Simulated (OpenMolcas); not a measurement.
# Tc⁵⁺ among point charges: CASSCF and CASPT2 levels and susceptibility

Aim: the splitting of the states of Tc⁵⁺ in the field of 6 point charges, its lowest levels with spin-orbit coupling and its magnetic susceptibility.

Program: OpenMolcas 26.06. Level of theory: state-averaged CASSCF and CASPT2, spin-orbit coupling by RASSI with atomic mean-field integrals. These are calculated values, not measurements, unless marked.

## Step 1: What is computed

| Property | Result |
| --- | --- |
| Species | Tc⁵⁺ (technetium, Z = 43, 38 electrons) |
| Basis | ANO-RCC-VTZP [7s6p4d2f1g], 68 functions |
| Scalar Hamiltonian | DKH2, point nucleus |
| Inactive shells | 1s 2s 2p 3s 3p 3d 4s 4p |
| Active space | 2 electrons in 5 orbitals (4d) |
| Some configurations of this space | 4d2 |
| Orbitals | optimised for each spin and parity, averaged over all roots |

Outer shells as boxes (Hund's rule):

4d2
```
4d [↑ ][↑ ][  ][  ][  ]
```

The ion sits among 6 point charges of -1.7 e arranged as a trigonal antiprism (D3d), 2.2 Å from the ion, with a polar angle of 48.2° against the regular 54.74°.

Each step is its own input file, run in one work folder so that later steps find the files of earlier ones. Labels, J, g values, rates, χT and fits are worked out afterwards by a script from the matrices that RASSI stores. The input lists half of the charges; inversion (Group=XYZ) makes the rest.

## Step 2: Basis and integrals

File a.inp:

```
&GATEWAY
Coord
1

Tc 0.0 0.0 0.0
Basis=ANO-RCC-VTZP
Group=XYZ
NoMove
AngMom=0.0 0.0 0.0
AMFI
XField
3 Angstrom 0
0.000000 1.639211 1.467306 -1.700000
1.419598 -0.819605 1.467306 -1.700000
1.419598 0.819605 -1.467306 -1.700000
&SEWARD
```

The run is started by

```console
$ OMP_NUM_THREADS=1 MOLCAS_MEM=1689 MOLCAS_PROJECT=a pymolcas a.inp > a.log
```

Standard output:

```text
Basis set label: TC.ANO-RCC...7S6P4D2F1G.

      Electronic valence basis set:
      ------------------
      Associated Effective Charge  43.000000 au
      Associated Actual Charge     43.000000 au
      Nuclear Model: Point charge

      Shell  nPrim  nBasis  Cartesian Spherical Contaminant
         s      21       7        X
         p      18       6        X
         d      13       4                 X
         f       6       2                 X
         g       4       1                 X
                  Relativistic Douglas-Kroll-Hess integrals:
                    - DKH order of Hamiltonian: 2
                    - DKH order of Properties : 0
                  Atomic mean-field integrals
```

## Step 3: CASSCF: triplets of even parity, 10 roots

File a.inp:

```
&RASSCF
FileOrb=start.orb
Symmetry=1
Spin=3
nActEl=2 0 0
Inactive=9 9
Ras2=5 0
CIRoot=10 10 1
SDav=10
CIMx=300
Iter=120 100
PrWF=0.3
OrbListing=Nothing
MaxOrb=0
>>> COPY $Project.JobIph JOB001
```

start.orb holds the contracted functions of the basis, ordered by shell, or the orbitals of the step before.

Standard output, shortened:

```text
[...]
      Number of active orbitals                  5
[...]
      Spin quantum number                      1.0
[...]
      Active orbitals                            5   0
[...]
      Number of CSFs                            10
      Number of root(s) required                10
[...]
      Convergence after  7 iterations
[...]
      Natural orbitals and occupation numbers for root  1
      sym 1:   0.006951   0.993049   0.006951   0.000000   0.993049
      Natural orbitals and occupation numbers for root  2
      sym 1:   0.984533  -0.000000   0.984533   0.015467   0.015467
      Natural orbitals and occupation numbers for root  3
      sym 1:   0.984533   0.000000   0.015467   0.015467   0.984533
::    RASSCF root number  1 Total energy:  -4289.37028039
::    RASSCF root number  2 Total energy:  -4289.36639053
::    RASSCF root number  3 Total energy:  -4289.36639053
[...]
::    RASSCF root number  7 Total energy:  -4289.33846281
::    RASSCF root number  8 Total energy:  -4289.29768979
::    RASSCF root number  9 Total energy:  -4289.27815332
::    RASSCF root number 10 Total energy:  -4289.27815329
```

## Step 4: Reference wave functions, singlets of even parity, 15 roots

File a.inp:

```
&RASSCF
FileOrb=start.orb
Symmetry=1
Spin=1
nActEl=2 0 0
Inactive=9 9
Ras2=5 0
CIRoot=15 15 1
SDav=15
CIMx=300
Iter=120 100
PrWF=0.3
OrbListing=Nothing
MaxOrb=0
>>> COPY $Project.JobIph JOB002
```

The run is started by

```console
$ OMP_NUM_THREADS=1 MOLCAS_MEM=1689 MOLCAS_PROJECT=a pymolcas a.inp > a.log
```

Standard output, shortened:

```text
[...]
      Number of active orbitals                  5
[...]
      Spin quantum number                      0.0
[...]
      Active orbitals                            5   0
[...]
      Number of CSFs                            15
      Number of root(s) required                15
[...]
      Convergence after  7 iterations
[...]
      Natural orbitals and occupation numbers for root  1
      sym 1:   0.706546   0.407631   0.089641   0.089641   0.706541
      Natural orbitals and occupation numbers for root  2
      sym 1:   0.000000   0.951708   0.048262   0.048326   0.951704
      Natural orbitals and occupation numbers for root  3
      sym 1:   0.062730   0.950786   0.007704   0.026162   0.952618
::    RASSCF root number  1 Total energy:  -4289.31357599
::    RASSCF root number  2 Total energy:  -4289.31105174
::    RASSCF root number  3 Total energy:  -4289.31105174
[...]
::    RASSCF root number 12 Total energy:  -4289.25042504
::    RASSCF root number 13 Total energy:  -4289.24749196
::    RASSCF root number 14 Total energy:  -4289.24749195
::    RASSCF root number 15 Total energy:  -4289.13187060
```

## Step 5: State interaction with spin-orbit coupling

File a.inp:

```
&RASSI
NrOfJobIphs=2 10 15
1 2 3 4 5 6 7 8 9 10
1 2 3 4 5 6 7 8 9 10 11 12 13 14 15
IphNames
JOB001
JOB002
EJob
SpinOrbit
DIPRint=1.0
SOCoupling=1000.0
Subsets=2
Property=9
'ANGMOM' 1 'ANGMOM' 2 'ANGMOM' 3 'MLTPL  1' 1 'MLTPL  1' 2 'MLTPL  1' 3
'AMFI' 1 'AMFI' 2 'AMFI' 3
SOProperty=3
'ANGMOM' 1 'ANGMOM' 2 'ANGMOM' 3
```

Standard output, shortened:

```text
SPIN-FREE ENERGIES:
  (Shifted by EMIN (a.u.) =      -4289.3702803905)
 SF State       Relative EMIN(au)   Rel lowest level(eV)    D:o, cm**(-1)      L_eff
     1             0.0000000000        0.0000000000              0.0000         2.9
     2             0.0038898609        0.1058485065            853.7258         3.0
     3             0.0038898640        0.1058485919            853.7265         3.0
     4             0.0135020080        0.3674083552           2963.3482         3.0
     5             0.0209256869        0.5694169477           4592.6574         3.0
     6             0.0209256886        0.5694169945           4592.6578         3.0
     7             0.0318175785        0.8658004192           6983.1513         2.8
    11             0.0567043992        1.5430053089          12445.1771         2.0
    12             0.0592286512        1.6116937056          12999.1864         3.1
    13             0.0592286524        1.6116937360          12999.1866         3.1
[...]
Eigenvalues of complex Hamiltonian:
   -----------------------------------
  (Shifted by EMIN (a.u.) =      -4289.3702803905)
 SO State       Relative EMIN(au)   Rel lowest level(eV)    D:o, cm**(-1)     J-value
     1            -0.0061125488        0.0000000000              0.0000         1.5
     2            -0.0061125435        0.0000001437              0.0012         1.5
     3            -0.0041288528        0.0539791171            435.3709         1.8
     4            -0.0032553652        0.0777479254            627.0793         2.2
     5            -0.0032553609        0.0777480438            627.0803         2.2
     6             0.0041131715        0.2782560234           2244.2862         2.6
     7             0.0041131715        0.2782560248           2244.2862         2.6
     8             0.0057683607        0.3232960173           2607.5582         1.9
     9             0.0103720557        0.4485689407           3617.9525         2.8
    10             0.0132359534        0.5264995669           4246.5054         2.0
    11             0.0132359559        0.5264996345           4246.5059         2.0
[...]
```

These steps: 3.5 s of run time, 1 thread, shared host.

States without spin-orbit coupling:

| state | degeneracy | E (cm-1) | free-ion L (%) |
| --- | --- | --- | --- |
| 3A2 | 1 | 0 | F (92) |
| 3E | 2 | 854 | F (100) |
| 3A1 | 1 | 2963 | F (100) |
| 3E | 2 | 4593 | F (98) |
| 3A2 | 1 | 6983 | F (85) |
| 1A1 | 1 | 12445 | D (96) |
| 1E | 2 | 12999 | D (54) |
| 1E | 2 | 15398 | D (81) |
| 3A2 | 1 | 15932 | P (77) |
| 1E | 2 | 17824 | G (59) |
| 3E | 2 | 20220 | P (97) |
| 1A1 | 1 | 21573 | G (97) |
| 1A2 | 1 | 21899 | G (100) |
| 1A1 | 1 | 26017 | G (98) |
| 1E | 2 | 26305 | G (97) |
| 1E | 2 | 26949 | G (80) |
| 1A1 | 1 | 52325 | S (96) |

With spin-orbit coupling:

```tsv
E (cm-1)	Degeneracy	Label	2S+1	g
0.0	2	E	3	0.00 0.00 0.43
435.4	1	A1	3	
627.1	2	E	3	0.00 0.00 0.36
2244	2	E	3	0.00 0.00 1.80
2608	1	A2	3	
3618	1	A1	3	
4247	2	E	3	0.00 0.00 3.41
4647	1	A2	3	
4796	1	A1	3	
5691	1	A2	3	
6107	2	E	3	0.00 0.00 3.49
6781	2	E	3	0.00 0.00 5.56
8828	1	A1	3	
8834	2	E	3	0.00 0.00 5.22
13982	1	A1	1	
14306	2	E	1	0.00 0.00 4.12
16502	2	E	1	0.00 0.00 3.78
17147	2	E	3	0.00 0.00 4.57
17152	1	A1	3	
19328	2	E	1	0.00 0.00 4.63
20972	1	A2	3	
21155	1	A1	3	
21989	2	E	3	0.00 0.00 2.08
22461	2	E	3	0.00 0.00 5.74
```

Principal g values are given for doublets only; a zero marks a field direction without first-order Zeeman splitting.

Powder χT (cm³ K/mol): 0.01 at 2 K, 0.01 at 5 K, 0.01 at 10 K, 0.02 at 20 K, 0.03 at 50 K, 0.06 at 100 K, 0.08 at 150 K, 0.11 at 200 K, 0.14 at 250 K, 0.17 at 300 K.

## Step 6: CASPT2: IPEA 0.25, imaginary shift 0.1 (closed shells correlated: 4s 4p)

File a.inp:

```
>>> COPY JOB001 $Project.JobIph
&CASPT2
Multistate=10 1 2 3 4 5 6 7 8 9 10
NoMult
Frozen=8 6
IPEA=0.25
Imaginary=0.1
MaxIter=60
WThr=0.0 0.3 0.05
PrWF=0.5
NoMix
>>> COPY JOB002 $Project.JobIph
&CASPT2
Multistate=15 1 2 3 4 5 6 7 8 9 10 11 12 13 14 15
NoMult
Frozen=8 6
IPEA=0.25
Imaginary=0.1
MaxIter=60
WThr=0.0 0.3 0.05
PrWF=0.5
NoMix
```

The run is started by

```console
$ OMP_NUM_THREADS=1 MOLCAS_MEM=1689 MOLCAS_PROJECT=a pymolcas a.inp > a.log
```

Standard output:

```text
Orbital specifications:
      -----------------------

      Symmetry species                           1   2
                                                ag  au
      Frozen orbitals                            8   6
      Inactive orbitals                          1   3
      Active orbitals                            5   0
      Secondary orbitals                        22  23
      Deleted orbitals                           0   0
      Number of basis functions                 36  32
Type of calculation                        SS-CASPT2
      Fock operator                              state-specific
      IPEA shift                                 0.25
      Real shift                                 0.00
      Imaginary shift                            0.10
      The input orbitals will be transformed to quasi-canonical
Reference energy:       -4289.3702803905
      E2 (Non-variational):      -0.2642384445
      Shift correction:          -0.0000828445
      E2 (Variational):          -0.2643212890
      Total energy:           -4289.6346016795
      Residual norm:              0.0000003671
      Reference weight:           0.95775
      Contributions to the CASPT2 correlation energy
      Active & Virtual Only:         -0.0054696131
      One Inactive Excited:          -0.0975431201
      Two Inactive Excited:          -0.1612257113
Reference energy:       -4289.3663905296
      E2 (Non-variational):      -0.2637331796
      Shift correction:          -0.0000827453
      E2 (Variational):          -0.2638159248
      Total energy:           -4289.6302064545
      Residual norm:              0.0000003598
      Reference weight:           0.95782
      Contributions to the CASPT2 correlation energy
      Active & Virtual Only:         -0.0049979480
      One Inactive Excited:          -0.0978167659
      Two Inactive Excited:          -0.1609184657
::    CASPT2 Root  1     Total energy:  -4289.63460168
::    CASPT2 Root  2     Total energy:  -4289.63020645
::    CASPT2 Root  3     Total energy:  -4289.63073472
::    CASPT2 Root  4     Total energy:  -4289.62340619
::    CASPT2 Root  5     Total energy:  -4289.61665752
::    CASPT2 Root  6     Total energy:  -4289.61681811
::    CASPT2 Root  7     Total energy:  -4289.60397532
::    CASPT2 Root  8     Total energy:  -4289.57248371
::    CASPT2 Root  9     Total energy:  -4289.55468067
::    CASPT2 Root 10     Total energy:  -4289.55422982
Orbital specifications:
      -----------------------

      Symmetry species                           1   2
                                                ag  au
      Frozen orbitals                            8   6
      Inactive orbitals                          1   3
      Active orbitals                            5   0
      Secondary orbitals                        22  23
      Deleted orbitals                           0   0
      Number of basis functions                 36  32
Type of calculation                        SS-CASPT2
      Fock operator                              state-specific
      IPEA shift                                 0.25
      Real shift                                 0.00
      Imaginary shift                            0.10
      The input orbitals will be transformed to quasi-canonical
Reference energy:       -4289.3135759913
      E2 (Non-variational):      -0.2779395058
      Shift correction:          -0.0001090714
      E2 (Variational):          -0.2780485772
      Total energy:           -4289.5916245685
      Residual norm:              0.0000007969
      Reference weight:           0.95304
      Contributions to the CASPT2 correlation energy
      Active & Virtual Only:         -0.0151873504
      One Inactive Excited:          -0.0951518030
      Two Inactive Excited:          -0.1676003525
Reference energy:       -4289.3110517393
      E2 (Non-variational):      -0.2751382272
      Shift correction:          -0.0000962026
      E2 (Variational):          -0.2752344298
      Total energy:           -4289.5862861691
      Residual norm:              0.0000006106
      Reference weight:           0.95465
      Contributions to the CASPT2 correlation energy
      Active & Virtual Only:         -0.0120761663
      One Inactive Excited:          -0.0989070280
      Two Inactive Excited:          -0.1641550330
::    CASPT2 Root  1     Total energy:  -4289.59162457
::    CASPT2 Root  2     Total energy:  -4289.58628617
::    CASPT2 Root  3     Total energy:  -4289.58613859
::    CASPT2 Root  4     Total energy:  -4289.57654329
::    CASPT2 Root  5     Total energy:  -4289.57656526
::    CASPT2 Root  6     Total energy:  -4289.56620099
::    CASPT2 Root  7     Total energy:  -4289.56596801
::    CASPT2 Root  8     Total energy:  -4289.55086832
::    CASPT2 Root  9     Total energy:  -4289.54915227
::    CASPT2 Root 10     Total energy:  -4289.52834180
::    CASPT2 Root 11     Total energy:  -4289.52637409
::    CASPT2 Root 12     Total energy:  -4289.52671855
::    CASPT2 Root 13     Total energy:  -4289.52395840
::    CASPT2 Root 14     Total energy:  -4289.52380479
::    CASPT2 Root 15     Total energy:  -4289.43025299
```

This run took 2.1 s in all on 1 thread, shared host.

SS-CASPT2: lowest energy less the reference's lowest, -0.2643 hartree; reference weights 0.948 to 0.958.

States without spin-orbit coupling:

| state | degeneracy | E (cm-1) | free-ion L (%) |
| --- | --- | --- | --- |
| 3A2 | 1 | 0 | F (92) |
| 3E | 2 | 907 | F (100) |
| 3A1 | 1 | 2457 | F (100) |
| 3E | 2 | 3921 | F (98) |
| 3A2 | 1 | 6722 | F (85) |
| 1A1 | 1 | 9432 | D (96) |
| 1E | 2 | 10620 | D (54) |
| 1E | 2 | 12740 | D (81) |
| 3A2 | 1 | 13633 | P (77) |
| 1E | 2 | 15038 | G (59) |
| 3E | 2 | 17590 | P (97) |
| 1A1 | 1 | 18377 | G (97) |
| 1A2 | 1 | 18754 | G (100) |
| 1A1 | 1 | 23321 | G (98) |
| 1E | 2 | 23715 | G (97) |
| 1E | 2 | 24300 | G (80) |
| 1A1 | 1 | 44849 | S (96) |

With spin-orbit coupling:

```tsv
E (cm-1)	Degeneracy	Label	2S+1	g
0	2	E	3	0.00 0.00 0.60
440	1	A1	3	
680	2	E	3	0.00 0.00 0.32
2310	2	E	3	0.00 0.00 1.88
2590	1	A2	3	
3730	1	A1	3	
3900	2	E	3	0.00 0.00 3.50
4290	1	A2	3	
4310	1	A1	3	
5220	1	A2	3	
5630	2	E	3	0.00 0.00 3.52
6270	2	E	3	0.00 0.00 5.49
8450	1	A1	3	
8560	2	E	3	0.00 0.00 5.21
11330	1	A1	1	
12120	2	E	1	0.00 0.00 4.12
13990	2	E	1	0.00 0.00 3.83
14880	2	E	3	0.00 0.00 4.77
14890	1	A1	3	
16730	2	E	1	0.00 0.00 4.53
18440	1	A2	3	
18620	1	A1	3	
19470	2	E	3	0.00 0.00 2.07
19930	2	E	3	0.00 0.00 5.74
```

Powder χT (cm³ K/mol): 0.01 at 2 K, 0.01 at 5 K, 0.02 at 10 K, 0.02 at 20 K, 0.04 at 50 K, 0.06 at 100 K, 0.09 at 150 K, 0.11 at 200 K, 0.14 at 250 K, 0.17 at 300 K.

## Step 7: The methods side by side

A. CASSCF
B. SS-CASPT2, IPEA 0.25, imaginary shift 0.1 (closed shells correlated: 4s 4p)

| method | ground state | first state of that spin (cm-1) | first gap with spin-orbit (cm-1) | χT at 300 K |
| --- | --- | --- | --- | --- |
| A | 3A2 | 3E 853.7 | 435.4 | 0.17 |
| B | 3A2 | 3E 906.7 | 437.2 | 0.17 |

## Step 8: Summary of results

| quantity | value |
| --- | --- |
| method | SS-CASPT2, IPEA 0.25, imaginary shift 0.1 (closed shells correlated: 4s 4p) |
| spin-free ground state | 3A2, 1-fold in its orbital part |
| first state of the same spin within the active space | 3E at 907 cm⁻¹ |
| lowest level | 2-fold E, g = 0.00, 0.00, 0.60 |
| next level | 437.2 cm⁻¹ |
| χT at 300 K | 0.17 cm³ K/mol |
| effective moment at 300 K | 1.17 μB |

Cost by method:

| method | time of its own steps | time with the reference |
| --- | --- | --- |
| A. CASSCF | 3.5 s | 3.5 s |
| B. SS-CASPT2, IPEA 0.25, imaginary shift 0.1, +4s 4p | 2.1 s | 5.6 s |

Times are of one thread on a shared host.

**Reading.** The spin-free ground state (3A2) comes to 92 % from free-ion F terms and keeps the highest spin of the shell. χT at 300 K is 0.17, against 1.00 cm³ K/mol for the spin alone, so spin-orbit coupling lowers it. CASPT2 does not keep the components of a term degenerate, and the means are used. The field of point charges can differ much from that of real complexes. Point charges carry no covalency, so the field is a model and not that of real ligands.
